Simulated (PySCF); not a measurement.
**C4H7BrFGeNO, a complex of two parts: interaction energy**

Wanted: the interaction energy for `Cc1conc1Br` with `[F][GeH3]`.

Computed with PySCF 2.14.0; each step states its level. No surroundings beyond the atoms listed, unless a continuum is named. Atoms count from 0, parts from 1.

## (1) Starting point

16 atoms, charge 0, multiplicity 1; geometry: GFN2-xTB, rigid scan. Parts: 1 = atoms 0–10, `Cc1conc1Br`, charge 0; 2 = atoms 11–15, `[F][GeH3]`, charge 0.

## (2) Counterpoise and decomposition: 2.63 Å

The job: settings as JSON, then the geometry in Å.

```
{"job": {"kind": "inter", "xc": "PBE", "basis": "def2-SVP", "disp": "d3bj"}, "charge": 0, "multiplicity": 1, "parts": [{"atoms": "0-10", "charge": 0, "multiplicity": 1}, {"atoms": "11-15", "charge": 0, "multiplicity": 1}]}
C     -1.276434    -0.147834    -0.008273
C      0.204518    -0.149398    -0.031173
C      1.100683    -1.176365    -0.113484
O      2.353830    -0.706659    -0.099352
N      2.319616     0.635473    -0.007257
C      1.062046     0.984782     0.037539
Br     0.544304     2.761675     0.169014
H     -1.660212    -1.145627    -0.197784
H     -1.633957     0.193819     0.962299
H     -1.658560     0.537532    -0.763010
H      0.975447    -2.238595    -0.184371
Ge     4.653005     1.606053     0.738570
F      6.236298     2.175591     1.251789
H      3.933170     2.895925     0.549142
H      4.252374     0.802358     1.930427
H      5.010459     0.843949    -0.486344
```

With the program's defaults for keys left out, this is: PBE-D3(BJ)/def2-SVP interaction energy, counterpoise and uncorrected, gas phase.

Launch:

```bash
OMP_NUM_THREADS=1 python cluster_run.py task.json out
```

One launch serves the whole session: the jobs run in the order shown.

The program printed:

```text
part 1, own basis, geometry of the cluster
coarse grid: 48240 points
cycle   1  E = -2857.6139646995  dE =  3.167e-02  |g| = 4.923e-01  |ddm| = 4.124e+00
cycle   2  E = -2857.5199513067  dE =  9.401e-02  |g| = 8.164e-01  |ddm| = 1.196e+00
cycle   3  E = -2857.6565583868  dE = -1.366e-01  |g| = 2.378e-01  |ddm| = 8.326e-01
cycle   4  E = -2857.6659588379  dE = -9.400e-03  |g| = 1.043e-01  |ddm| = 2.826e-01
cycle   5  E = -2857.6685689733  dE = -2.610e-03  |g| = 2.488e-02  |ddm| = 1.288e-01
cycle   6  E = -2857.6687108757  dE = -1.419e-04  |g| = 7.585e-03  |ddm| = 2.939e-02
cycle   7  E = -2857.6687228850  dE = -1.201e-05  |g| = 3.310e-03  |ddm| = 9.702e-03
cycle   8  E = -2857.6687250259  dE = -2.141e-06  |g| = 1.023e-03  |ddm| = 3.412e-03
final grid: 101600 points
cycle   9  E = -2857.6687256988  dE =  1.609e-06  |g| = 2.758e-03  |ddm| = 4.201e-03
cycle  10  E = -2857.6687120866  dE =  1.361e-05  |g| = 7.945e-03  |ddm| = 1.048e-02
cycle  11  E = -2857.6687275755  dE = -1.549e-05  |g| = 3.399e-04  |ddm| = 7.692e-03
cycle  12  E = -2857.6687276049  dE = -2.938e-08  |g| = 7.866e-05  |ddm| = 4.617e-04
cycle  13  E = -2857.6687276062  dE = -1.364e-09  |g| = 3.087e-05  |ddm| = 1.046e-04
cycle  14  E = -2857.6687276064  dE = -2.137e-10  |g| = 6.402e-06  |ddm| = 3.229e-05
converged SCF energy = -2857.6687276064

part 2, own basis, geometry of the cluster
coarse grid: 20136 points
cycle   1  E = -2177.7968286318  dE = -5.356e-01  |g| = 8.175e-01  |ddm| = 2.043e+00
cycle   2  E = -2177.1115294217  dE =  6.853e-01  |g| = 2.141e+00  |ddm| = 2.729e+00
cycle   3  E = -2177.8875943030  dE = -7.761e-01  |g| = 2.504e-01  |ddm| = 2.320e+00
cycle   4  E = -2177.8953562196  dE = -7.762e-03  |g| = 8.558e-02  |ddm| = 2.375e-01
cycle   5  E = -2177.8962247577  dE = -8.685e-04  |g| = 1.352e-02  |ddm| = 4.890e-02
cycle   6  E = -2177.8962710770  dE = -4.632e-05  |g| = 1.688e-03  |ddm| = 1.542e-02
cycle   7  E = -2177.8962716332  dE = -5.562e-07  |g| = 2.495e-04  |ddm| = 2.027e-03
final grid: 40760 points
cycle   8  E = -2177.8962906246  dE = -6.472e-09  |g| = 4.781e-04  |ddm| = 9.148e-04
cycle   9  E = -2177.8962904807  dE =  1.439e-07  |g| = 1.043e-03  |ddm| = 1.280e-03
cycle  10  E = -2177.8962906690  dE = -1.883e-07  |g| = 5.041e-05  |ddm| = 8.415e-04
cycle  11  E = -2177.8962906697  dE = -6.708e-10  |g| = 1.799e-05  |ddm| = 7.596e-05
converged SCF energy = -2177.8962906697

part 1, own basis, relaxed alone
coarse grid: 48240 points
cycle   1  E = -2857.6144629252  dE =  2.351e-02  |g| = 4.923e-01  |ddm| = 4.120e+00
cycle   2  E = -2857.5187854952  dE =  9.568e-02  |g| = 8.218e-01  |ddm| = 1.193e+00
cycle   3  E = -2857.6566714481  dE = -1.379e-01  |g| = 2.402e-01  |ddm| = 8.348e-01
cycle   4  E = -2857.6663277041  dE = -9.656e-03  |g| = 1.044e-01  |ddm| = 2.855e-01
cycle   5  E = -2857.6689491477  dE = -2.621e-03  |g| = 2.492e-02  |ddm| = 1.291e-01
cycle   6  E = -2857.6690909786  dE = -1.418e-04  |g| = 7.735e-03  |ddm| = 2.951e-02
cycle   7  E = -2857.6691031877  dE = -1.221e-05  |g| = 3.499e-03  |ddm| = 9.824e-03
cycle   8  E = -2857.6691056107  dE = -2.423e-06  |g| = 1.034e-03  |ddm| = 3.589e-03
final grid: 101600 points
cycle   9  E = -2857.6690766827  dE =  1.639e-06  |g| = 2.776e-03  |ddm| = 4.387e-03
cycle  10  E = -2857.6690628667  dE =  1.382e-05  |g| = 7.984e-03  |ddm| = 1.063e-02
cycle  11  E = -2857.6690785957  dE = -1.573e-05  |g| = 3.641e-04  |ddm| = 7.776e-03
cycle  12  E = -2857.6690786287  dE = -3.295e-08  |g| = 8.592e-05  |ddm| = 4.886e-04
cycle  13  E = -2857.6690786303  dE = -1.644e-09  |g| = 3.273e-05  |ddm| = 1.135e-04
cycle  14  E = -2857.6690786306  dE = -2.346e-10  |g| = 6.965e-06  |ddm| = 3.396e-05
converged SCF energy = -2857.6690786306

part 2, own basis, relaxed alone
coarse grid: 20136 points
cycle   1  E = -2177.8044980528  dE = -5.294e-01  |g| = 8.037e-01  |ddm| = 2.055e+00
cycle   2  E = -2177.2261050323  dE =  5.784e-01  |g| = 2.005e+00  |ddm| = 2.480e+00
cycle   3  E = -2177.8904378725  dE = -6.643e-01  |g| = 2.416e-01  |ddm| = 2.073e+00
cycle   4  E = -2177.8981399720  dE = -7.702e-03  |g| = 7.256e-02  |ddm| = 2.241e-01
cycle   5  E = -2177.8987582699  dE = -6.183e-04  |g| = 1.202e-02  |ddm| = 4.350e-02
cycle   6  E = -2177.8987952031  dE = -3.693e-05  |g| = 1.429e-03  |ddm| = 1.365e-02
cycle   7  E = -2177.8987956061  dE = -4.030e-07  |g| = 2.175e-04  |ddm| = 1.590e-03
final grid: 40760 points
cycle   8  E = -2177.8987095917  dE =  2.984e-09  |g| = 3.162e-04  |ddm| = 5.169e-04
cycle   9  E = -2177.8987095293  dE =  6.243e-08  |g| = 6.860e-04  |ddm| = 8.248e-04
cycle  10  E = -2177.8987096111  dE = -8.178e-08  |g| = 2.482e-05  |ddm| = 5.514e-04
cycle  11  E = -2177.8987096113  dE = -2.410e-10  |g| = 7.084e-06  |ddm| = 3.932e-05
converged SCF energy = -2177.8987096113

cluster
final grid: 142352 points
cycle   1  E = -5035.5754354897  dE = -1.417e-02  |g| = 5.271e-02  |ddm| = 6.444e-01
cycle   2  E = -5035.5733021136  dE =  2.133e-03  |g| = 1.135e-01  |ddm| = 2.066e-01
cycle   3  E = -5035.5761344745  dE = -2.832e-03  |g| = 2.751e-02  |ddm| = 1.225e-01
cycle   4  E = -5035.5762826077  dE = -1.481e-04  |g| = 1.042e-02  |ddm| = 3.465e-02
cycle   5  E = -5035.5763076415  dE = -2.503e-05  |g| = 2.427e-03  |ddm| = 1.224e-02
cycle   6  E = -5035.5763086899  dE = -1.048e-06  |g| = 6.583e-04  |ddm| = 2.794e-03
cycle   7  E = -5035.5763087734  dE = -8.350e-08  |g| = 3.491e-04  |ddm| = 1.056e-03
cycle   8  E = -5035.5763087953  dE = -2.187e-08  |g| = 1.423e-04  |ddm| = 4.165e-04
cycle   9  E = -5035.5763088004  dE = -5.117e-09  |g| = 1.712e-05  |ddm| = 1.724e-04
cycle  10  E = -5035.5763088004  dE = -6.366e-11  |g| = 4.336e-06  |ddm| = 2.476e-05
converged SCF energy = -5035.5763088004

part 1 in the basis of the cluster
final grid: 142352 points
cycle   1  E = -2857.6718431757  dE = -3.114e-03  |g| = 1.321e-02  |ddm| = 3.117e-01
cycle   2  E = -2857.6716680553  dE =  1.751e-04  |g| = 3.012e-02  |ddm| = 4.536e-02
cycle   3  E = -2857.6718786449  dE = -2.106e-04  |g| = 5.910e-03  |ddm| = 3.378e-02
cycle   4  E = -2857.6718870195  dE = -8.375e-06  |g| = 1.548e-03  |ddm| = 7.269e-03
cycle   5  E = -2857.6718874745  dE = -4.549e-07  |g| = 8.807e-04  |ddm| = 2.440e-03
cycle   6  E = -2857.6718876028  dE = -1.283e-07  |g| = 3.360e-04  |ddm| = 9.726e-04
cycle   7  E = -2857.6718876316  dE = -2.874e-08  |g| = 7.363e-05  |ddm| = 4.537e-04
cycle   8  E = -2857.6718876326  dE = -1.010e-09  |g| = 2.682e-05  |ddm| = 8.461e-05
cycle   9  E = -2857.6718876327  dE = -1.519e-10  |g| = 3.230e-06  |ddm| = 3.070e-05
converged SCF energy = -2857.6718876327

part 2 in the basis of the cluster
final grid: 142352 points
cycle   1  E = -2177.8967844971  dE = -5.062e-04  |g| = 1.679e-03  |ddm| = 1.376e-01
cycle   2  E = -2177.8967827443  dE =  1.753e-06  |g| = 3.636e-03  |ddm| = 4.863e-03
cycle   3  E = -2177.8967851065  dE = -2.362e-06  |g| = 2.285e-04  |ddm| = 3.060e-03
cycle   4  E = -2177.8967851159  dE = -9.417e-09  |g| = 7.657e-05  |ddm| = 2.135e-04
cycle   5  E = -2177.8967851164  dE = -4.893e-10  |g| = 1.727e-05  |ddm| = 5.554e-05
converged SCF energy = -2177.8967851164

Interaction energy (kcal/mol)
  counterpoise       -6.904
  uncorrected        -9.204
  dispersion part    -2.112
  deformation         1.731
  binding            -5.172

Decomposition of the uncorrected value (kcal/mol)
  electrostatic     -12.822
  Pauli              15.169
  orbital            -9.439
  dispersion         -2.112

Charge of each part in the cluster: 0.051 -0.051
```

It took 4.1 min on 1 thread of Intel Xeon at 2.50GHz, shared host; peak memory 0.61 GiB.

Contacts at this geometry (a selection, picked against the atoms' radii; other short pairs can be missing):

```tsv
atoms	distance (Å)	kind (by distance and angle)	angle (°)
Ge11···N4	2.63	tetrel bond	177
```

The decomposition goes in steps from the parts' own densities: electrostatics between them unchanged, then the rise on making their orbitals orthogonal (called Pauli here; it holds the exchange-correlation between the parts too, so it can be small or negative at long range), then orbital relaxation, then the dispersion term. Charges of the parts share the cluster's density out in proportion to the parts' own densities.

The SCF energies in the log hold no dispersion term; the tabulated energies do.

The parts:

```tsv
part	SMILES	deformation (kcal/mol)	HOMO alone (eV)	charge in the cluster (e)
1	Cc1conc1Br	0.21	-6.50	0.051
2	[F][GeH3]	1.52	-7.83	-0.051
```

## (3) Counterpoise and decomposition: 2.77 Å

Settings changed since step 2:

```diff
@@ -12,6 +12,6 @@
 H      0.975447    -2.238595    -0.184371
-Ge     4.653005     1.606053     0.738570
-F      6.236298     2.175591     1.251789
-H      3.933170     2.895925     0.549142
-H      4.252374     0.802358     1.930427
-H      5.010459     0.843949    -0.486344
+Ge     4.769675     1.654582     0.775861
+F      6.352968     2.224120     1.289080
+H      4.049839     2.944453     0.586434
+H      4.369043     0.850887     1.967719
+H      5.127129     0.892478    -0.449053
```

With the program's defaults for keys left out, this is: PBE-D3(BJ)/def2-SVP interaction energy, counterpoise and uncorrected, gas phase.

The program printed:

```text
part 1, own basis, geometry of the cluster: E = -2857.6687276064 (as before)

part 2, own basis, geometry of the cluster: E = -2177.8962906697 (as before)

part 1, own basis, relaxed alone: E = -2857.6690786306 (as before)

part 2, own basis, relaxed alone: E = -2177.8987096113 (as before)

cluster
final grid: 142352 points
cycle   1  E = -5035.5759142546  dE = -1.100e-02  |g| = 4.720e-02  |ddm| = 5.810e-01
cycle   2  E = -5035.5739665124  dE =  1.948e-03  |g| = 1.068e-01  |ddm| = 1.847e-01
cycle   3  E = -5035.5764824282  dE = -2.516e-03  |g| = 2.263e-02  |ddm| = 1.118e-01
cycle   4  E = -5035.5765804945  dE = -9.807e-05  |g| = 9.513e-03  |ddm| = 2.958e-02
cycle   5  E = -5035.5766008801  dE = -2.039e-05  |g| = 2.037e-03  |ddm| = 1.065e-02
cycle   6  E = -5035.5766016131  dE = -7.330e-07  |g| = 6.467e-04  |ddm| = 2.443e-03
cycle   7  E = -5035.5766016906  dE = -7.745e-08  |g| = 3.300e-04  |ddm| = 9.443e-04
cycle   8  E = -5035.5766017117  dE = -2.111e-08  |g| = 1.137e-04  |ddm| = 3.887e-04
cycle   9  E = -5035.5766017150  dE = -3.341e-09  |g| = 1.485e-05  |ddm| = 1.488e-04
cycle  10  E = -5035.5766017151  dE = -3.456e-11  |g| = 4.150e-06  |ddm| = 2.133e-05
converged SCF energy = -5035.5766017151

part 1 in the basis of the cluster
final grid: 142352 points
cycle   1  E = -2857.6716057206  dE = -2.876e-03  |g| = 1.269e-02  |ddm| = 2.965e-01
cycle   2  E = -2857.6714421073  dE =  1.636e-04  |g| = 2.909e-02  |ddm| = 4.377e-02
cycle   3  E = -2857.6716389577  dE = -1.969e-04  |g| = 5.569e-03  |ddm| = 3.262e-02
cycle   4  E = -2857.6716463636  dE = -7.406e-06  |g| = 1.492e-03  |ddm| = 6.877e-03
cycle   5  E = -2857.6716467838  dE = -4.202e-07  |g| = 8.503e-04  |ddm| = 2.326e-03
cycle   6  E = -2857.6716469028  dE = -1.189e-07  |g| = 3.249e-04  |ddm| = 9.362e-04
cycle   7  E = -2857.6716469299  dE = -2.709e-08  |g| = 6.914e-05  |ddm| = 4.364e-04
cycle   8  E = -2857.6716469307  dE = -8.617e-10  |g| = 2.658e-05  |ddm| = 8.039e-05
converged SCF energy = -2857.6716469307

part 2 in the basis of the cluster
final grid: 142352 points
cycle   1  E = -2177.8966841112  dE = -4.040e-04  |g| = 1.396e-03  |ddm| = 1.197e-01
cycle   2  E = -2177.8966829023  dE =  1.209e-06  |g| = 3.020e-03  |ddm| = 4.025e-03
cycle   3  E = -2177.8966845219  dE = -1.620e-06  |g| = 1.977e-04  |ddm| = 2.533e-03
cycle   4  E = -2177.8966845278  dE = -5.968e-09  |g| = 6.348e-05  |ddm| = 1.682e-04
cycle   5  E = -2177.8966845282  dE = -3.806e-10  |g| = 1.294e-05  |ddm| = 5.017e-05
converged SCF energy = -2177.8966845282

Interaction energy (kcal/mol)
  counterpoise       -7.155
  uncorrected        -9.239
  dispersion part    -1.966
  deformation         1.731
  binding            -5.424

Decomposition of the uncorrected value (kcal/mol)
  electrostatic      -9.391
  Pauli               9.454
  orbital            -7.336
  dispersion         -1.966

Charge of each part in the cluster: 0.041 -0.041
```

Run time: 2.5 min. Hardware: 1 thread of Intel Xeon at 2.50GHz, shared host; peak memory 0.55 GiB.

In short: -7.16 kcal/mol with counterpoise, basis-set superposition error 2.08.

## (4) Counterpoise and decomposition: 2.90 Å

Settings changed since step 3:

```diff
@@ -12,6 +12,6 @@
 H      0.975447    -2.238595    -0.184371
-Ge     4.769675     1.654582     0.775861
-F      6.352968     2.224120     1.289080
-H      4.049839     2.944453     0.586434
-H      4.369043     0.850887     1.967719
-H      5.127129     0.892478    -0.449053
+Ge     4.886344     1.703111     0.813153
+F      6.469637     2.272649     1.326372
+H      4.166509     2.992982     0.623725
+H      4.485713     0.899415     2.005010
+H      5.243798     0.941007    -0.411762
```

Method: PBE-D3(BJ)/def2-SVP interaction energy, counterpoise and uncorrected, gas phase.

The program printed:

```text
part 1, own basis, geometry of the cluster: E = -2857.6687276064 (as before)

part 2, own basis, geometry of the cluster
coarse grid: 20136 points
cycle   1  E = -2177.7968286781  dE = -5.356e-01  |g| = 8.175e-01  |ddm| = 2.043e+00
cycle   2  E = -2177.1115295542  dE =  6.853e-01  |g| = 2.141e+00  |ddm| = 2.729e+00
cycle   3  E = -2177.8875943366  dE = -7.761e-01  |g| = 2.504e-01  |ddm| = 2.320e+00
cycle   4  E = -2177.8953562547  dE = -7.762e-03  |g| = 8.558e-02  |ddm| = 2.375e-01
cycle   5  E = -2177.8962247926  dE = -8.685e-04  |g| = 1.352e-02  |ddm| = 4.890e-02
cycle   6  E = -2177.8962711119  dE = -4.632e-05  |g| = 1.688e-03  |ddm| = 1.542e-02
cycle   7  E = -2177.8962716681  dE = -5.562e-07  |g| = 2.495e-04  |ddm| = 2.027e-03
final grid: 40760 points
cycle   8  E = -2177.8962906593  dE = -6.477e-09  |g| = 4.781e-04  |ddm| = 9.148e-04
cycle   9  E = -2177.8962905155  dE =  1.439e-07  |g| = 1.043e-03  |ddm| = 1.280e-03
cycle  10  E = -2177.8962907038  dE = -1.883e-07  |g| = 5.041e-05  |ddm| = 8.415e-04
cycle  11  E = -2177.8962907045  dE = -6.967e-10  |g| = 1.799e-05  |ddm| = 7.596e-05
converged SCF energy = -2177.8962907045

part 1, own basis, relaxed alone: E = -2857.6690786306 (as before)

part 2, own basis, relaxed alone: E = -2177.8987096113 (as before)

cluster
final grid: 142352 points
cycle   1  E = -5035.5757495975  dE = -8.738e-03  |g| = 4.302e-02  |ddm| = 5.326e-01
cycle   2  E = -5035.5739385841  dE =  1.811e-03  |g| = 1.014e-01  |ddm| = 1.680e-01
cycle   3  E = -5035.5762242167  dE = -2.286e-03  |g| = 1.908e-02  |ddm| = 1.040e-01
cycle   4  E = -5035.5762923800  dE = -6.816e-05  |g| = 8.650e-03  |ddm| = 2.554e-02
cycle   5  E = -5035.5763089232  dE = -1.654e-05  |g| = 1.715e-03  |ddm| = 9.345e-03
cycle   6  E = -5035.5763094359  dE = -5.127e-07  |g| = 6.479e-04  |ddm| = 2.160e-03
cycle   7  E = -5035.5763095154  dE = -7.948e-08  |g| = 2.889e-04  |ddm| = 8.587e-04
cycle   8  E = -5035.5763095323  dE = -1.684e-08  |g| = 9.084e-05  |ddm| = 3.466e-04
cycle   9  E = -5035.5763095344  dE = -2.167e-09  |g| = 1.352e-05  |ddm| = 1.252e-04
cycle  10  E = -5035.5763095345  dE = -2.456e-11  |g| = 4.145e-06  |ddm| = 1.909e-05
converged SCF energy = -5035.5763095345

part 1 in the basis of the cluster
final grid: 142352 points
cycle   1  E = -2857.6713816932  dE = -2.652e-03  |g| = 1.218e-02  |ddm| = 2.848e-01
cycle   2  E = -2857.6712290466  dE =  1.526e-04  |g| = 2.807e-02  |ddm| = 4.217e-02
cycle   3  E = -2857.6714127574  dE = -1.837e-04  |g| = 5.236e-03  |ddm| = 3.145e-02
cycle   4  E = -2857.6714192747  dE = -6.517e-06  |g| = 1.443e-03  |ddm| = 6.498e-03
cycle   5  E = -2857.6714196670  dE = -3.924e-07  |g| = 8.179e-04  |ddm| = 2.218e-03
cycle   6  E = -2857.6714197764  dE = -1.094e-07  |g| = 3.138e-04  |ddm| = 8.994e-04
cycle   7  E = -2857.6714198018  dE = -2.535e-08  |g| = 6.499e-05  |ddm| = 4.189e-04
cycle   8  E = -2857.6714198025  dE = -7.253e-10  |g| = 2.616e-05  |ddm| = 7.680e-05
converged SCF energy = -2857.6714198025

part 2 in the basis of the cluster
final grid: 142352 points
cycle   1  E = -2177.8966116768  dE = -3.291e-04  |g| = 1.150e-03  |ddm| = 1.073e-01
cycle   2  E = -2177.8966108702  dE =  8.066e-07  |g| = 2.471e-03  |ddm| = 3.277e-03
cycle   3  E = -2177.8966119473  dE = -1.077e-06  |g| = 1.725e-04  |ddm| = 2.071e-03
cycle   4  E = -2177.8966119511  dE = -3.831e-09  |g| = 5.125e-05  |ddm| = 1.324e-04
cycle   5  E = -2177.8966119514  dE = -2.783e-10  |g| = 1.003e-05  |ddm| = 4.371e-05
converged SCF energy = -2177.8966119514

Interaction energy (kcal/mol)
  counterpoise       -7.000
  uncorrected        -8.895
  dispersion part    -1.806
  deformation         1.731
  binding            -5.269

Decomposition of the uncorrected value (kcal/mol)
  electrostatic      -7.084
  Pauli               5.829
  orbital            -5.835
  dispersion         -1.806

Charge of each part in the cluster: 0.033 -0.033
```

Run time: 2.6 min. Hardware: 1 thread of Intel Xeon at 2.50GHz, shared host; peak memory 0.55 GiB.

Counterpoise interaction energy: -7.00 kcal/mol.

[end of part 1 of 3]
